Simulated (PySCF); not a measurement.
# C₅H₆FNS: runs on many settings, part 2 of 2

PySCF 2.14.0. Atoms count from 0.

## Step 6: J couplings: PBE/STO-3G in cyclohexane

What the job is given:

```
{"job": {"kind": "j", "xc": "PBE", "basis": "STO-3G", "solvent": "cyclohexane"}, "charge": 0, "multiplicity": 1}
C     -1.417534     0.281672    -0.878717
C     -1.101382     0.318559     0.611615
C     -0.899539    -0.987011     1.179089
N     -0.740008    -2.024877     1.631548
S      0.336316     1.419422     0.994608
C      1.717550     0.703859     0.209585
C      1.850496    -0.525706    -0.261230
F      3.003958    -0.897517    -0.844906
H     -1.568562     1.295149    -1.242846
H     -0.606217    -0.173114    -1.441901
H     -2.325365    -0.294448    -1.048794
H     -1.915405     0.804912     1.161102
H      2.536657     1.404657     0.152091
H      1.128357    -1.326031    -0.243410
```

Method: PBE/STO-3G indirect spin-spin coupling, non-relativistic, IEF-PCM cyclohexane.

Log:

```text
coarse grid: 12928 points
cycle   1  E = -737.2863749689  dE =  9.477e-01  |g| = 5.571e-01  |ddm| = 5.312e+00
cycle   2  E = -736.7545493242  dE =  5.318e-01  |g| = 1.465e+00  |ddm| = 2.257e+00
cycle   3  E = -737.3718745195  dE = -6.173e-01  |g| = 1.862e-01  |ddm| = 1.682e+00
cycle   4  E = -737.3811998588  dE = -9.325e-03  |g| = 5.291e-02  |ddm| = 2.768e-01
cycle   5  E = -737.3817983178  dE = -5.985e-04  |g| = 3.087e-02  |ddm| = 1.228e-01
cycle   6  E = -737.3821372781  dE = -3.390e-04  |g| = 9.429e-03  |ddm| = 6.076e-02
cycle   7  E = -737.3821647785  dE = -2.750e-05  |g| = 1.837e-03  |ddm| = 1.318e-02
cycle   8  E = -737.3821659042  dE = -1.126e-06  |g| = 3.440e-04  |ddm| = 3.185e-03
final grid: 122616 points
cycle   9  E = -737.3397957180  dE =  9.352e-06  |g| = 1.027e-02  |ddm| = 2.796e-02
cycle  10  E = -737.3397305559  dE =  6.516e-05  |g| = 1.744e-02  |ddm| = 4.024e-02
cycle  11  E = -737.3398251099  dE = -9.455e-05  |g| = 5.077e-03  |ddm| = 2.595e-02
cycle  12  E = -737.3398318286  dE = -6.719e-06  |g| = 6.106e-04  |ddm| = 5.301e-03
cycle  13  E = -737.3398319399  dE = -1.114e-07  |g| = 1.177e-04  |ddm| = 8.537e-04
cycle  14  E = -737.3398319432  dE = -3.299e-09  |g| = 7.846e-05  |ddm| = 3.131e-04
cycle  15  E = -737.3398319455  dE = -2.275e-09  |g| = 9.959e-06  |ddm| = 1.287e-04
cycle  16  E = -737.3398319455  dE = -2.683e-11  |g| = 3.435e-06  |ddm| = 1.731e-05
converged SCF energy = -737.3398319455

Indirect spin-spin couplings (Hz)
  i      j    bonds     total        FC       PSO       DSO        SD
  0 C    1 C    1     25.027    25.518    -0.741     0.250         -
  0 C    2 C    2     -1.467    -1.519    -0.001     0.052         -
  0 C    3 N    3     -0.157    -0.222     0.044     0.025    -0.003
  0 C    4 S    2      0.333     0.303     0.025     0.005         -
  0 C    5 C    3      0.208     0.215    -0.028     0.021         -
  0 C    6 C    4      0.262     0.215    -0.001     0.048         -
  0 C    7 F    5      0.193     0.100     0.141    -0.082     0.034
  0 C    8 H    1    103.541   102.880    -0.156     0.817         -
  0 C    9 H    1    104.380   103.667    -0.162     0.875         -
  0 C   10 H    1    101.612   100.972    -0.152     0.792         -
  0 C   11 H    2     -3.863    -3.762    -0.022    -0.079         -
  0 C   12 H    4     -0.370    -0.164     0.029    -0.234         -
  0 C   13 H    5      0.269     0.025    -0.043     0.286         -
  1 C    2 C    1     37.653    38.792    -1.484     0.345         -
  1 C    3 N    2      2.680     2.408     0.236     0.047    -0.010
  1 C    4 S    1    -15.040   -14.668    -0.430     0.057         -
  1 C    5 C    2     -1.332    -1.326    -0.027     0.021         -
  1 C    6 C    3      1.582     1.555    -0.031     0.059         -
  1 C    7 F    4     -0.267     0.023    -0.091    -0.142    -0.057
  1 C    8 H    2     -3.322    -3.370     0.017     0.032         -
  1 C    9 H    2     -4.257    -4.295    -0.007     0.045         -
  1 C   10 H    2     -3.532    -3.572     0.046    -0.006         -
  1 C   11 H    1    110.003   108.932    -0.217     1.288         -
  1 C   12 H    3      3.818     4.167     0.057    -0.405         -
  1 C   13 H    4      0.249    -0.045    -0.074     0.369         -
  2 C    3 N    1      4.654     7.348     0.590    -0.083    -3.200
  2 C    4 S    2      0.123     0.308    -0.201     0.017         -
  2 C    5 C    3      0.309     0.290    -0.023     0.042         -
  2 C    6 C    4      0.208     0.114     0.001     0.093         -
  2 C    7 F    5      0.298     0.152     0.218    -0.065    -0.007
  2 C    8 H    3      6.254     6.425     0.161    -0.332         -
  2 C    9 H    3      1.403     1.171     0.039     0.192         -
  2 C   10 H    3      0.967     0.750     0.047     0.171         -
  2 C   11 H    2     -5.936    -6.073    -0.006     0.143         -
  2 C   12 H    4     -0.490    -0.270     0.050    -0.269         -
  2 C   13 H    5      0.253    -0.303    -0.118     0.674         -
  3 N    4 S    3      0.230     0.026     0.139     0.006     0.060
  3 N    7 F    6     -0.218     0.002    -0.181     0.030    -0.069
  3 N    8 H    4      0.161    -0.034     0.018     0.163     0.014
  3 N    9 H    4      0.199     0.037     0.128     0.052    -0.018
  3 N   10 H    4      0.218     0.037     0.134     0.056    -0.009
  3 N   11 H    3     -0.455    -0.717     0.055     0.160     0.047
  4 S    5 C    1    -17.635   -15.460    -2.232     0.058         -
  4 S    6 C    2     -0.189    -0.232     0.041     0.001         -
  4 S    7 F    3    -12.714    -1.550   -12.092    -0.068     0.996
  4 S    8 H    3     -0.097    -0.145     0.020     0.027         -
  4 S    9 H    3      0.155     0.079     0.064     0.012         -
  4 S   10 H    3      0.007     0.113    -0.004    -0.103         -
  4 S   11 H    2      3.634     3.331     0.286     0.017         -
  4 S   12 H    2      4.651     5.065    -0.386    -0.028         -
  4 S   13 H    3      0.059     0.013     0.042     0.003         -
  5 C    6 C    1     54.755    60.234    -5.795     0.316         -
  5 C    7 F    2      2.697     4.578   -12.783    -0.057    10.959
  5 C    9 H    4      0.182    -0.060    -0.077     0.318         -
  5 C   10 H    4     -0.426    -0.211     0.034    -0.249         -
  5 C   11 H    3      3.251     3.635     0.055    -0.438         -
  5 C   12 H    1    128.673   127.874    -0.479     1.278         -
  5 C   13 H    2      2.957     4.420    -1.164    -0.298         -
  6 C    7 F    1   -258.294  -230.991   -24.071     1.213    -4.445
  6 C    9 H    5      0.277    -0.290    -0.002     0.569         -
  6 C   11 H    4     -0.527    -0.272     0.020    -0.276         -
  6 C   12 H    2     -5.713    -4.274    -1.186    -0.253         -
  6 C   13 H    1    139.837   138.767    -0.381     1.451         -
  7 F    8 H    6      0.263    -0.010     0.714    -0.558     0.118
  7 F    9 H    6      1.700     0.029     1.406     0.338    -0.073
  7 F   11 H    5     -0.837     0.100     0.318    -1.128    -0.126
  7 F   12 H    3     -5.405    -2.735    -1.474     0.115    -1.311
  7 F   13 H    2     20.288    19.317     3.276    -0.804    -1.501
  8 H    9 H    2    -11.975   -10.411     0.520    -2.084         -
  8 H   10 H    2    -12.536   -10.740     0.574    -2.370         -
  8 H   11 H    3      2.613     2.603     0.050    -0.040         -
  8 H   12 H    5     -0.476     0.079     0.088    -0.643         -
  8 H   13 H    6     -0.375    -0.016     0.123    -0.482         -
  9 H   10 H    2    -12.218   -10.579     0.528    -2.168         -
  9 H   11 H    3      9.101    11.013     0.591    -2.503         -
  9 H   12 H    5     -0.359     0.106     0.080    -0.545         -
  9 H   13 H    6      2.245    -0.169    -0.481     2.896         -
 10 H   11 H    3      2.094     2.213     0.072    -0.191         -
 10 H   12 H    5     -0.814     0.309     0.250    -1.372         -
 10 H   13 H    6      0.154    -0.005     0.031     0.129         -
 11 H   12 H    4     -1.621    -0.010     0.248    -1.859         -
 11 H   13 H    5     -0.739     0.033     0.264    -1.036         -
 12 H   13 H    3      9.933    12.786     0.050    -2.904         -
```

Wall time 4.7 s (1 thread of Arm Neoverse V2, shared host).

The basis is not made for couplings: without tight functions at the nuclei these values are rough.

Beyond four bonds or across contacts, the largest of 1 Hz or more: H9–H13 2.2 Hz, F7–H9 1.7 Hz.

A choice of the couplings up to four bonds, sorted by the number of bonds, with means over like pairs; isotopes 13C, 19F, 1H, 15N, 33S:

```csv
pair,bonds,J (Hz),Fermi contact (Hz),dihedral (°)
C6–F7,1,-258.3,-231.0,–
C6–H13,1,139.8,138.8,–
C5–H12,1,128.7,127.9,–
C1–H11,1,110.0,108.9,–
C0–H8,1,103.2,102.5,–
C5–C6,1,54.8,60.2,–
C1–C2,1,37.7,38.8,–
C0–C1,1,25.0,25.5,–
S4–C5,1,-17.6,-15.5,–
F7–H13,2,20.3,19.3,–
H8–H9,2,-12.2,-10.6,–
C2–H11,2,-5.9,-6.1,–
C6–H12,2,-5.7,-4.3,–
S4–H12,2,4.7,5.1,–
C0–H11,2,-3.9,-3.8,–
C1–H8,2,-3.7,-3.7,–
S4–H11,2,3.6,3.3,–
C5–H13,2,3.0,4.4,–
S4–F7,3,-12.7,-1.6,180
H12–H13,3,9.9,12.8,178
F7–H12,3,-5.4,-2.7,-2
H8–H11,3,4.6,5.3,–
C1–H12,3,3.8,4.2,165
C5–H11,3,3.3,3.6,178
C2–H8,3,2.9,2.8,–
C1–C6,3,1.6,1.6,-17
H11–H12,4,-1.6,0.0,–
```

Means hide unlike values in this fixed geometry: H8–H11 from 2.1 to 9.1 Hz; C2–H8 from 1.0 to 6.3 Hz. They hold only if the pairs exchange fast.

The spin-dipole term was solved for some atoms only; pairs without it lack that part.

The response was solved for the nuclei of C, F, H, N alone, so couplings that need other nuclei can be missing.

Quadrupole couplings from the field gradients of the same density:

```
atom  isotope  eQq/h (MHz)     η
  S4      33S         63.8  0.56
  N3      14N       -1.188  0.12
```

Shifts (PBE0/pcSseg-1, unscaled) and these couplings together give the proton spectrum at 300 MHz below.

1H NMR δ 7.34 (dd, J = 20.3, 9.9 Hz, 1H), 5.77 (ddd, J = 9.9, 5.4, 1.6 Hz, 1H), 3.37 (qd, J = 4.6, 1.6 Hz, 1H), 1.83 (d, J = 4.6 Hz, 3H).

## Step 7: Side by side: NMR shifts

Shifts (ppm) of some atoms, chosen among heavy atoms and hydrogens apart, with basis size and wall time:

```csv
run,C6,C2,C5,H12,H11,N3,F7,functions,time
PBE0/pcSseg-1,156.5,123.2,108.7,5.77,3.37,309.2,-116.3,173,23 s
PBE0/pcSseg-0,163.1,132.3,116.7,5.52,3.62,316.6,-110.0,88,6.6 s
```

## Step 8: Run by run: electronic excitations

Excitations and ground-state properties, with basis size and wall time:

```
           run  lowest singlet (eV)  brightest (eV)      f  gap (eV)  α (Å³)  μ (D)  functions  time
PBE0/def2-SVPD                 4.78            5.69  0.114      6.07   12.30   3.84        218  35 s
 OPBE/pcSseg-0                 4.39            6.04  0.127      4.18    9.65   3.68         88  10 s
```

## Step 9: Results

This closing draws on all 2 parts.

| quantity | value |
| --- | --- |
| 13C shifts against TMS (PBE0/pcSseg-1) | 156.5, 123.2, 108.7, 30.6, 17.8 ppm |
| 1H shifts against TMS (PBE0/pcSseg-1, means over atoms taken as alike) | 7.34, 5.77, 3.37, 1.83 ppm |
| 15N shifts against NH3 (PBE0/pcSseg-1) | 309.2 ppm |
| 33S shifts against CS2 (PBE0/pcSseg-1) | 70 ppm |
| 19F shifts against CFCl3 (PBE0/pcSseg-1) | -116.3 ppm |
| potential on the surface of density 0.002 e/bohr³, 1st and 99th percentile | -1.53 V and 1.62 V |
| lowest singlet (PBE0/def2-SVPD) | 4.78 eV (259 nm), f = 0.009 |
| brightest single state of those computed | state 3, 5.69 eV, f = 0.114 |
| lowest triplet | 3.72 eV |
| largest coupling of the table (PBE/STO-3G) | 1J(C,F) C6–F7, -258.3 Hz |
| range of the shift of C2 | 123.2 to 132.3 ppm |
| range of the lowest singlet | 4.39 to 4.78 eV |
| property runs in this session | 5, of which 0 failed and 1 gave unsound results |

A minimal basis gives no usable values, so read them as a test of settings alone. At PBE0/pcSseg-1: The widest tensor belongs to N3: span 466 ppm, with a paramagnetic part of -381 ppm. At PBE0/pcSseg-1, counted by nearest atom on the grid, the HOMO lies on S4 47 %; C6 22 %, the LUMO on S4 31 %; C1, C2 about 13 % each. The first singlet state (HOMO→LUMO 0.86, HOMO→LUMO+1 0.11) lies at 4.78 eV and is weak; of the 6 states computed, the strongest absorption comes from state 3 at 5.69 eV. The lowest triplet lies 1.06 eV below the lowest singlet (triplets in Tamm-Dancoff, singlets in full TDDFT). The basis of PBE/STO-3G has no polarisation functions, so its couplings are far from converged. Of the pairs tabulated at PBE/STO-3G, C6–F7 couples most strongly (-258.3 Hz; Fermi contact -231.0 Hz). Couplings across rotatable bonds belong to this one conformer; where others are populated, the observed values are averages. Among the atoms with a shift in every run: Across the 2 runs the shift of C2 moves most, between 123.2 (PBE0/pcSseg-1) and 132.3 ppm (PBE0/pcSseg-0). Most of that comes from the computed reference, not from the atom's own shielding. The lowest singlet runs from 4.39 eV (OPBE/pcSseg-0) to 4.78 eV (PBE0/def2-SVPD), while the orbital gap spans 4.18 to 6.07 eV. Some runs use the Tamm-Dancoff approximation and others full TDDFT, which shifts states apart from functional and basis. The lowest state need not be the same one in every run. The runs solved for a few states only, so the brightest column depends on that window. Couplings from bases without tight functions are rough.
